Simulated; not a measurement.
# GdMg3: one geometry, two states

An SCF can end in more than one state. Here GdMg3, a structure type of another compound, with these elements put in, is run from each state found earlier: which lies lowest, and what else changes?

Program: an electronic-structure code. Level of theory: DFT, r2SCAN, plane waves, PAW. These are calculated values, not measurements.

**1. The structure**

The structure is cubic, space group Fm-3m (No. 225). Conventional cell: a = 7.392 Å, b = 7.392 Å, c = 7.392 Å, α = 90.00°, β = 90.00°, γ = 90.00°. Around Mg (site symmetry m-3m) lie 8 Mg at 3.20 Å. Around Mg (site symmetry -43m) lie 4 Mg at 3.20 Å and 4 Gd at 3.20 Å. Gd (site symmetry m-3m) is surrounded by 8 Mg at 3.20 Å.

Its coordinates follow in the input file.

The states: A, Gd7 up, Gd8 down (collinear spin); B, Gd7 up, Gd8 up (collinear spin). Each run reads its own saved solution as saved_state.

**2. State A: the run**

File input.yaml:

```yaml
crystal:
  lattice:
    - [0.0, 3.69609075, 3.69609075]
    - [7.3921815, 0.0, 7.3921815]
    - [3.69609075, 3.69609075, 0.0]
  atoms:
    - { symbol: Mg, position: [0.5, 0.25, 0.5], spin: 0.0 }
    - { symbol: Mg, position: [0.5, 0.75, 0.5], spin: 0.0 }
    - { symbol: Mg, position: [0.25, 0.125, 0.25], spin: 0.0 }
    - { symbol: Mg, position: [0.25, 0.625, 0.25], spin: 0.0 }
    - { symbol: Mg, position: [0.75, 0.375, 0.75], spin: 0.0 }
    - { symbol: Mg, position: [0.75, 0.875, 0.75], spin: 0.0 }
    - { symbol: Gd, position: [0.0, 0.0, 0.0], spin: 7.0 }
    - { symbol: Gd, position: [0.0, 0.5, 0.0], spin: -7.0 }
kpoints:
  mp_grid: { grid: [6, 3, 6], shift: [0, 0, 0] }
  band_path:
    path:
      - [0.0, 0.0, 0.0]
      - [0.5, 0.0, 0.5]
      - [0.625, 0.5, 0.625]
      - [0.375, 0.75, 0.75]
      - [0.0, 0.0, 0.0]
      - [0.5, 1.0, 0.5]
      - [0.5, 0.5, 0.75]
      - [0.5, 0.0, 0.5]
    npoints: 8
magnetization:
  spin_polarized: true
scf:
  occupations: { method: fermi_dirac, width: 0.0191 }
  lower_state_search: "off"
  max_iter: 200
hamiltonian:
  pseudopotentials: { kind: paw }
  xc: r2scan
basis:
  ecutwfc: 500
  fft_grid_basis: typed
output:
  forces: true
  stress: true
  eigenvalues: true
  bader: true
  populations: true
  elf: true
  write_potential: true
  volumetric_format: npy
  dos:
    e_range: [-12, 8]
    de: 0.05
    projected: { site_lists: { Gd: [Gd], Mg: [Mg] } }
checkpoint:
  read: saved_state
```

**4. State B: the run**

File input.yaml:

```yaml
crystal:
  lattice:
    - [0.0, 3.69609075, 3.69609075]
    - [7.3921815, 0.0, 7.3921815]
    - [3.69609075, 3.69609075, 0.0]
  atoms:
    - { symbol: Mg, position: [0.5, 0.25, 0.5] }
    - { symbol: Mg, position: [0.5, 0.75, 0.5] }
    - { symbol: Mg, position: [0.25, 0.125, 0.25] }
    - { symbol: Mg, position: [0.25, 0.625, 0.25] }
    - { symbol: Mg, position: [0.75, 0.375, 0.75] }
    - { symbol: Mg, position: [0.75, 0.875, 0.75] }
    - { symbol: Gd, position: [0.0, 0.0, 0.0], spin: 7.0 }
    - { symbol: Gd, position: [0.0, 0.5, 0.0], spin: 7.0 }
  symmetry: { detect: false, time_reversal: true }
kpoints:
  mp_grid: { grid: [6, 3, 6], shift: [0, 0, 0] }
magnetization:
  spin_polarized: true
scf:
  occupations: { method: fermi_dirac, width: 0.0191 }
  lower_state_search: "off"
  max_iter: 200
hamiltonian:
  pseudopotentials: { kind: paw }
  xc: r2scan
basis:
  ecutwfc: 500
  fft_grid_basis: typed
output:
  forces: true
  stress: true
  eigenvalues: true
  bader: true
  populations: true
  elf: true
  write_potential: true
  volumetric_format: npy
  dos:
    e_range: [-12, 8]
    de: 0.05
    projected: { site_lists: { Gd: [Gd], Mg: [Mg] } }
checkpoint:
  read: saved_state
```

(Steps that only read results are left out.)

What does the calculation give? Wanted: for each run, free energy; largest site moment; size of the net moment; gap; pressure; largest force.

As calculated:

```tsv
state	free energy (meV/atom)	largest site moment (μB)	size of the net moment (μB/cell)	gap (eV)	pressure (GPa)	largest force (eV/Å)	SCF cycles
A	0.0	7.46	0.00	metal	-1.0	0.01	11
B	20.5	7.20	14.65	metal	-0.9	0.00	16
```

**Reading.** State A wins by 20.5 meV per atom over B. Every run converged, so convergence alone does not show that a state is the lowest.

Limits of this run: an open f shell without a U or exact exchange, whose levels then sit too near the Fermi level.

Cost: of two timed runs behind this (inputs of 8 atoms), the shorter took 3.3 min of wall time and the longer 9.3 min, on one thread (processor not recorded). The program was a development build.
